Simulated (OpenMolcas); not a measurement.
# Pt³⁺ among point charges: CASSCF and CASPT2 levels and susceptibility

How does a field of 4 point charges split the states of Pt³⁺, and what χT follows?

The numbers are computed with OpenMolcas 26.06 (state-averaged CASSCF and CASPT2, spin-orbit coupling by RASSI with atomic mean-field integrals), except any that are marked as measured or tabulated.

## 1. What is computed

```
Species                           : Pt³⁺ (platinum, Z = 78, 75 electrons)
Basis                             : ANO-RCC-VDZP [7s6p4d2f], 59 functions
Scalar Hamiltonian                : DKH2, point nucleus
Inactive shells                   : 1s 2s 2p 3s 3p 3d 4s 4p 4d 4f 5s 5p
Active space                      : 7 electrons in 5 orbitals (5d)
Some configurations of this space : 5d7
Orbitals                          : optimised for each spin and parity, averaged over all roots
```

Outer shells as boxes (Hund's rule):

5d7
```
5d [↑↓][↑↓][↑ ][↑ ][↑ ]
```

The ion sits among 4 point charges of -1 e arranged as a tetrahedron (Td), 2.34 Å from the ion.

Each step is its own input file, run in one work folder so that later steps find the files of earlier ones. Labels, J, g values, rates, χT and fits are worked out afterwards by a script from the matrices that RASSI stores.

## 2. One- and two-electron integrals

Contents of a.inp:

```
&GATEWAY
Coord
1

Pt 0.0 0.0 0.0
Basis=ANO-RCC-VDZP
Group=NoSym
NoMove
AngMom=0.0 0.0 0.0
AMFI
XField
4 Angstrom 0
1.351000 1.351000 1.351000 -1.000000
1.351000 -1.351000 -1.351000 -1.000000
-1.351000 1.351000 -1.351000 -1.000000
-1.351000 -1.351000 1.351000 -1.000000
&SEWARD
```

Run with:

```bash
> OMP_NUM_THREADS=1 MOLCAS_MEM=1689 MOLCAS_PROJECT=a pymolcas a.inp > a.log
```

Standard output:

```text
Basis set label: PT.ANO-RCC...7S6P4D2F.

      Electronic valence basis set:
      ------------------
      Associated Effective Charge  78.000000 au
      Associated Actual Charge     78.000000 au
      Nuclear Model: Point charge

      Shell  nPrim  nBasis  Cartesian Spherical Contaminant
         s      24       7        X
         p      21       6        X
         d      15       4                 X
         f      11       2                 X
                  Relativistic Douglas-Kroll-Hess integrals:
                    - DKH order of Hamiltonian: 2
                    - DKH order of Properties : 0
                  Atomic mean-field integrals
```

## 3. Reference wave functions, quartets, 10 roots

Contents of a.inp:

```
&RASSCF
FileOrb=start.orb
Symmetry=1
Spin=4
nActEl=7 0 0
Inactive=34
Ras2=5
CIRoot=10 10 1
SDav=10
CIMx=300
Iter=120 100
PrWF=0.3
OrbListing=Nothing
MaxOrb=0
>>> COPY $Project.JobIph JOB001
```

start.orb holds the contracted functions of the basis, ordered by shell, or the orbitals of the step before.

Standard output, cut to the lines that bear on the results:

```text
[...]
      Number of active orbitals                  5
[...]
      Spin quantum number                      1.5
[...]
      Active orbitals                            5
[...]
      Number of CSFs                            10
      Number of root(s) required                10
[...]
      Convergence after  8 iterations
[...]
      Natural orbitals and occupation numbers for root  1
      sym 1:   1.000000   1.000000   2.000000   1.000000   2.000000
      Natural orbitals and occupation numbers for root  2
      sym 1:   1.755068   1.755068   1.000000   1.244932   1.244932
      Natural orbitals and occupation numbers for root  3
      sym 1:   1.370895   1.000000   1.629105   1.370895   1.629105
::    RASSCF root number  1 Total energy: -18396.64844442
::    RASSCF root number  2 Total energy: -18396.64315040
::    RASSCF root number  3 Total energy: -18396.64315040
[...]
::    RASSCF root number  7 Total energy: -18396.63902174
::    RASSCF root number  8 Total energy: -18396.58117667
::    RASSCF root number  9 Total energy: -18396.58117667
::    RASSCF root number 10 Total energy: -18396.58117667
```

## 4. CASSCF: doublets, 40 roots

Contents of a.inp:

```
&RASSCF
FileOrb=start.orb
Symmetry=1
Spin=2
nActEl=7 0 0
Inactive=34
Ras2=5
CIRoot=40 40 1
SDav=40
CIMx=300
Iter=120 100
PrWF=0.3
OrbListing=Nothing
MaxOrb=0
>>> COPY $Project.JobIph JOB002
```

Standard output, cut to the lines that bear on the results:

```text
[...]
      Number of active orbitals                  5
[...]
      Spin quantum number                      0.5
[...]
      Active orbitals                            5
[...]
      Number of CSFs                            40
      Number of root(s) required                40
[...]
      Convergence after  7 iterations
[...]
      Natural orbitals and occupation numbers for root  1
      sym 1:   1.138406   1.178089   1.269260   1.739384   1.674861
      Natural orbitals and occupation numbers for root  2
      sym 1:   1.252097   1.121243   1.674861   1.212414   1.739384
      Natural orbitals and occupation numbers for root  3
      sym 1:   1.242277   1.258081   1.553985   1.268848   1.676809
::    RASSCF root number  1 Total energy: -18396.57794030
::    RASSCF root number  2 Total energy: -18396.57794030
::    RASSCF root number  3 Total energy: -18396.57754063
[...]
::    RASSCF root number 27 Total energy: -18396.54571291
::    RASSCF root number 28 Total energy: -18396.54571291
::    RASSCF root number 29 Total energy: -18396.49643480
::    RASSCF root number 30 Total energy: -18396.49557919
```

## 5. RASSI: spin-orbit coupling between the states

Contents of a.inp:

```
&RASSI
NrOfJobIphs=2 10 40
1 2 3 4 5 6 7 8 9 10
1 2 3 4 5 6 7 8 9 10 11 12 13 14 15 16 17 18 19 20 21 22 23 24 25 26 27
28 29 30 31 32 33 34 35 36 37 38 39 40
IphNames
JOB001
JOB002
EJob
SpinOrbit
DIPRint=1.0
SOCoupling=1000.0
Subsets=2
Property=9
'ANGMOM' 1 'ANGMOM' 2 'ANGMOM' 3 'MLTPL  1' 1 'MLTPL  1' 2 'MLTPL  1' 3
'AMFI' 1 'AMFI' 2 'AMFI' 3
SOProperty=3
'ANGMOM' 1 'ANGMOM' 2 'ANGMOM' 3
```

Standard output, cut to the lines that bear on the results:

```text
SPIN-FREE ENERGIES:
  (Shifted by EMIN (a.u.) =     -18396.6484444232)
 SF State       Relative EMIN(au)   Rel lowest level(eV)    D:o, cm**(-1)      L_eff
     1             0.0000000000        0.0000000000              0.0000         3.0
     2             0.0052940215        0.1440576632           1161.9034         3.0
     3             0.0052940215        0.1440576632           1161.9034         3.0
     4             0.0052940215        0.1440576632           1161.9034         3.0
     5             0.0094226881        0.2564044063           2068.0410         3.0
     6             0.0094226881        0.2564044063           2068.0410         3.0
     7             0.0094226881        0.2564044063           2068.0410         3.0
     8             0.0672677523        1.8304487889          14763.5651         1.0
     9             0.0672677523        1.8304487889          14763.5651         1.0
    10             0.0672677523        1.8304487889          14763.5651         1.0
[...]
Eigenvalues of complex Hamiltonian:
   -----------------------------------
  (Shifted by EMIN (a.u.) =     -18396.6484444232)
 SO State       Relative EMIN(au)   Rel lowest level(eV)    D:o, cm**(-1)     J-value
     1            -0.0470546578        0.0000000000              0.0000         3.4
     2            -0.0470546578        0.0000000000              0.0000         3.4
     3            -0.0470546578        0.0000000000              0.0000         3.8
     4            -0.0470546578        0.0000000000              0.0000         3.8
     5            -0.0444333359        0.0713298030            575.3137         3.0
     6            -0.0444333359        0.0713298031            575.3137         4.1
     7            -0.0444333359        0.0713298030            575.3137         3.0
     8            -0.0444333359        0.0713298031            575.3137         4.1
     9            -0.0433817651        0.0999445022            806.1068         3.6
    10            -0.0433817651        0.0999445022            806.1068         3.6
    11             0.0011339309        1.3112782983          10576.1727         2.8
[...]
```

These steps took 11 s in all on 1 thread, shared host.

Spin-free states, with their symmetry labels:

```tsv
state	degeneracy	E (cm-1)	free-ion L (%)
4A2	1	0	F (100)
4T2	3	1162	F (100)
4T1	3	2068	F (100)
4T1	3	14764	P (100)
2E	2	15474	G (94)
2T1	3	15562	G (96)
2A1	1	15636	G (100)
2T2	3	15979	G (99)
2T1	3	19650	H (62)
2T2	3	19998	H (94)
2E	2	20559	H (89)
2T1	3	20607	H (61)
2T1	3	20746	H (74)
2T2	3	22203	D (93)
2E	2	22547	D (89)
2A2	1	33362	F (100)
2T2	3	33550	F (100)
2T1	3	33732	F (100)
2E	2	52424	D (100)
2T2	3	52505	D (100)
```

With spin-orbit coupling:

```tsv
E (cm-1)	Degeneracy	Label	2S+1	g
0.0	4	Γ8	4	
575.3	4	Γ8	4	
806.1	2	Γ6	4	4.68 4.68 4.68
10576	4	Γ8	4	
10612	2	Γ6	4	2.79 2.79 2.79
10763	2	Γ7	4	3.86 3.86 3.86
12646	4	Γ8	4	
12930	2	Γ7	4	2.01 2.01 2.01
13090	4	Γ8	4	
18911	4	Γ8	4	
20621	4	Γ8	4	
20759	2	Γ6	2	3.94 3.94 3.94
20978	4	Γ8	2	
21151	2	Γ7	4	2.51 2.51 2.51
21559	4	Γ8	2	
24829	2	Γ6	4	2.01 2.01 2.01
27666	4	Γ8	2	
27786	2	Γ7	2	3.94 3.94 3.94
28161	2	Γ6	2	3.71 3.71 3.71
28183	4	Γ8	2	
29007	4	Γ8	2	
29074	2	Γ7	2	2.66 2.66 2.66
29160	2	Γ6	2	2.36 2.36 2.36
33277	4	Γ8	4
```

Principal g values are given for doublets only; a zero marks a field direction without first-order Zeeman splitting.

Powder χT (cm³ K/mol): 3.92 at 2 K, 3.93 at 5 K, 3.94 at 10 K, 3.97 at 20 K, 4.07 at 50 K, 4.23 at 100 K, 4.38 at 150 K, 4.52 at 200 K, 4.65 at 250 K, 4.75 at 300 K.

A ligand-field fit to the states below 45000 cm-1 gives 10Dq = -1111 cm-1, B = 888 cm-1 and C = 3629 cm-1 (C/B = 4.09), with a deviation of 19 cm-1.

Orbitals of the lowest block (energies include the constant potential of the surroundings):

```tsv
shell	space	energy (hartree)	mean occupation	⟨r²⟩ (bohr²)
1s	inactive	-2890.6005	2.000	0.000375
2s	inactive	-514.0057	2.000	0.00612
2p	inactive	-447.7714	6.000	0.00512
3s	inactive	-123.5102	2.000	0.0398
3p	inactive	-103.7618	6.000	0.0407
3d	inactive	-81.2545	10.000	0.0340
4s	inactive	-28.1615	2.000	0.195
4p	inactive	-21.5341	6.000	0.220
4d	inactive	-13.1079	10.000	0.253
4f	inactive	-3.7490	14.000	0.318
5s	inactive	-4.7969	2.000	1.05
5p	inactive	-2.9416	6.000	1.36
5d	RAS2		7.000	2.63
```

## 6. CASPT2: IPEA 0.25, imaginary shift 0.1 (closed shells correlated: 4f 5s 5p)

Contents of a.inp:

```
>>> COPY JOB001 $Project.JobIph
&CASPT2
Multistate=10 1 2 3 4 5 6 7 8 9 10
NoMult
Frozen=23
IPEA=0.25
Imaginary=0.1
MaxIter=60
WThr=0.0 0.3 0.05
PrWF=0.5
NoMix
>>> COPY JOB002 $Project.JobIph
&CASPT2
Multistate=40 1 2 3 4 5 6 7 8 9 10 11 12 13 14 15 16 17 18 19 20 21 22
23 24 25 26 27 28 29 30 31 32 33 34 35 36 37 38 39 40
NoMult
Frozen=23
IPEA=0.25
Imaginary=0.1
MaxIter=60
WThr=0.0 0.3 0.05
PrWF=0.5
NoMix
```

Standard output:

```text
Orbital specifications:
      -----------------------

      Symmetry species                           1
                                                 a
      Frozen orbitals                           23
      Inactive orbitals                         11
      Active orbitals                            5
      Secondary orbitals                        20
      Deleted orbitals                           0
      Number of basis functions                 59
Type of calculation                        SS-CASPT2
      Fock operator                              state-specific
      IPEA shift                                 0.25
      Real shift                                 0.00
      Imaginary shift                            0.10
      The input orbitals will be transformed to quasi-canonical
Reference energy:      -18396.6484444232
      E2 (Non-variational):      -0.3058153711
      Shift correction:          -0.0001347931
      E2 (Variational):          -0.3059501643
      Total energy:          -18396.9543945875
      Residual norm:              0.0000007863
      Reference weight:           0.94400
      Contributions to the CASPT2 correlation energy
      Active & Virtual Only:         -0.1040699720
      One Inactive Excited:          -0.1192588797
      Two Inactive Excited:          -0.0824865195
Reference energy:      -18396.6431504018
      E2 (Non-variational):      -0.3071413956
      Shift correction:          -0.0001458178
      E2 (Variational):          -0.3072872134
      Total energy:          -18396.9504376152
      Residual norm:              0.0000008645
      Reference weight:           0.94301
      Contributions to the CASPT2 correlation energy
      Active & Virtual Only:         -0.1050893323
      One Inactive Excited:          -0.1193812536
      Two Inactive Excited:          -0.0826708098
::    CASPT2 Root  1     Total energy: -18396.95439459
::    CASPT2 Root  2     Total energy: -18396.95043762
::    CASPT2 Root  3     Total energy: -18396.95087342
::    CASPT2 Root  4     Total energy: -18396.95083262
::    CASPT2 Root  5     Total energy: -18396.94563446
::    CASPT2 Root  6     Total energy: -18396.94563813
::    CASPT2 Root  7     Total energy: -18396.94570446
::    CASPT2 Root  8     Total energy: -18396.89665447
::    CASPT2 Root  9     Total energy: -18396.89666397
::    CASPT2 Root 10     Total energy: -18396.89679194
Orbital specifications:
      -----------------------

      Symmetry species                           1
                                                 a
      Frozen orbitals                           23
      Inactive orbitals                         11
      Active orbitals                            5
      Secondary orbitals                        20
      Deleted orbitals                           0
      Number of basis functions                 59
Type of calculation                        SS-CASPT2
      Fock operator                              state-specific
      IPEA shift                                 0.25
      Real shift                                 0.00
      Imaginary shift                            0.10
      The input orbitals will be transformed to quasi-canonical
Reference energy:      -18396.5779403020
      E2 (Non-variational):      -0.3124461434
      Shift correction:          -0.0001542648
      E2 (Variational):          -0.3126004082
      Total energy:          -18396.8905407102
      Residual norm:              0.0000004317
      Reference weight:           0.94145
      Contributions to the CASPT2 correlation energy
      Active & Virtual Only:         -0.1079721942
      One Inactive Excited:          -0.1204170038
      Two Inactive Excited:          -0.0840569454
Reference energy:      -18396.5779403020
      E2 (Non-variational):      -0.3122015264
      Shift correction:          -0.0001515210
      E2 (Variational):          -0.3123530474
      Total energy:          -18396.8902933494
      Residual norm:              0.0000004308
      Reference weight:           0.94164
      Contributions to the CASPT2 correlation energy
      Active & Virtual Only:         -0.1078997109
      One Inactive Excited:          -0.1202423823
      Two Inactive Excited:          -0.0840594332
::    CASPT2 Root  1     Total energy: -18396.89054071
::    CASPT2 Root  2     Total energy: -18396.89029335
::    CASPT2 Root  3     Total energy: -18396.89004715
::    CASPT2 Root  4     Total energy: -18396.89007423
::    CASPT2 Root  5     Total energy: -18396.89000434
::    CASPT2 Root  6     Total energy: -18396.89031034
::    CASPT2 Root  7     Total energy: -18396.88822082
::    CASPT2 Root  8     Total energy: -18396.88821790
::    CASPT2 Root  9     Total energy: -18396.88823012
::    CASPT2 Root 10     Total energy: -18396.87302596
::    CASPT2 Root 11     Total energy: -18396.87295383
::    CASPT2 Root 12     Total energy: -18396.87289170
::    CASPT2 Root 13     Total energy: -18396.86896742
::    CASPT2 Root 14     Total energy: -18396.86904434
::    CASPT2 Root 15     Total energy: -18396.86902654
::    CASPT2 Root 16     Total energy: -18396.86648670
::    CASPT2 Root 17     Total energy: -18396.86679423
::    CASPT2 Root 18     Total energy: -18396.86873231
::    CASPT2 Root 19     Total energy: -18396.86871528
::    CASPT2 Root 20     Total energy: -18396.86861626
::    CASPT2 Root 21     Total energy: -18396.86634955
::    CASPT2 Root 22     Total energy: -18396.86639176
::    CASPT2 Root 23     Total energy: -18396.86645801
::    CASPT2 Root 24     Total energy: -18396.86522783
::    CASPT2 Root 25     Total energy: -18396.86529597
::    CASPT2 Root 26     Total energy: -18396.86553829
::    CASPT2 Root 27     Total energy: -18396.86284370
::    CASPT2 Root 28     Total energy: -18396.86246857
::    CASPT2 Root 29     Total energy: -18396.81826101
::    CASPT2 Root 30     Total energy: -18396.81731554
```

This run: 10 s of run time, 1 thread, shared host.

SS-CASPT2: lowest energy less the reference's lowest, -0.3060 hartree; reference weights 0.936 to 0.944.

Spin-free states, with their symmetry labels:

```tsv
state	degeneracy	E (cm-1)	free-ion L (%)
4A2	1	0	F (100)
4T2	3	808	F (100)
4T1	3	1917	F (100)
4T1	3	12662	P (100)
2E	2	14041	G (94)
2A1	1	14065	G (100)
2T1	3	14124	G (96)
2T2	3	14523	G (99)
2T1	3	17873	H (62)
2T2	3	18739	H (94)
2T1	3	18810	H (61)
2E	2	19260	H (89)
2T1	3	19313	H (74)
2T2	3	19542	D (93)
2E	2	20134	D (89)
2A2	1	29878	F (100)
2T2	3	30106	F (100)
2T1	3	30304	F (100)
2E	2	47112	D (100)
2T2	3	47254	D (100)
```

With spin-orbit coupling:

```csv
E (cm-1),Degeneracy,Label,2S+1,g
0,4,Γ8,4,
500,4,Γ8,4,
760,2,Γ6,4,4.65 4.65 4.65
10610,2,Γ6,4,2.78 2.78 2.78
10660,4,Γ8,4,
10760,2,Γ7,4,3.88 3.88 3.88
11660,4,Γ8,4,
12160,2,Γ7,4,2.07 2.07 2.07
12260,4,Γ8,4,
18100,4,Γ8,4,
19190,4,Γ8,4,
19720,2,Γ7,4,2.47 2.47 2.47
19790,2,Γ6,2,3.96 3.96 3.96
20070,4,Γ8,2,
20620,4,Γ8,2,
23230,2,Γ6,4,2.03 2.03 2.03
26390,4,Γ8,2,
26840,2,Γ7,2,3.91 3.91 3.91
26910,2,Γ6,2,3.70 3.70 3.70
27130,4,Γ8,2,
27760,4,Γ8,2,
27790,2,Γ7,2,2.66 2.66 2.66
27840,2,Γ6,2,2.39 2.39 2.39
31830,4,Γ8,4,
```

Powder χT (cm³ K/mol): 3.86 at 2 K, 3.87 at 5 K, 3.89 at 10 K, 3.93 at 20 K, 4.04 at 50 K, 4.23 at 100 K, 4.40 at 150 K, 4.56 at 200 K, 4.68 at 250 K, 4.78 at 300 K.

## 7. The methods side by side

A. CASSCF
B. SS-CASPT2, IPEA 0.25, imaginary shift 0.1 (closed shells correlated: 4f 5s 5p)

```tsv
method	ground state	first state of that spin (cm-1)	first gap with spin-orbit (cm-1)	χT at 300 K
A	4A2	4T2 1162	575.3	4.75
B	4A2	4T2 807.7	497.4	4.78
```

## 8. Results

| quantity | value |
| --- | --- |
| method | SS-CASPT2, IPEA 0.25, imaginary shift 0.1 (closed shells correlated: 4f 5s 5p) |
| spin-free ground state | 4A2, 1-fold in its orbital part |
| first state of the same spin within the active space | 4T2 at 808 cm⁻¹ |
| lowest level | 4-fold Γ8 |
| next level | 497.4 cm⁻¹ |
| χT at 300 K | 4.78 cm³ K/mol |
| effective moment at 300 K | 6.18 μB |

Cost by method:

```tsv
method	time of its own steps	time with the reference
A. CASSCF	11 s	11 s
B. SS-CASPT2, IPEA 0.25, imaginary shift 0.1, +4f 5s 5p	10 s	21 s
```

Times are of one thread on a shared host.

In words: The spin-free ground state (4A2) comes to 100 % from free-ion F terms and keeps the highest spin of the shell. χT at 300 K is 4.78, against 1.88 cm³ K/mol for the spin alone, so orbital moment adds to it. CASPT2 does not keep the components of a term degenerate, and the means are used. The field of point charges can differ much from that of real complexes. This is an electrostatic model: the charges have no orbitals.
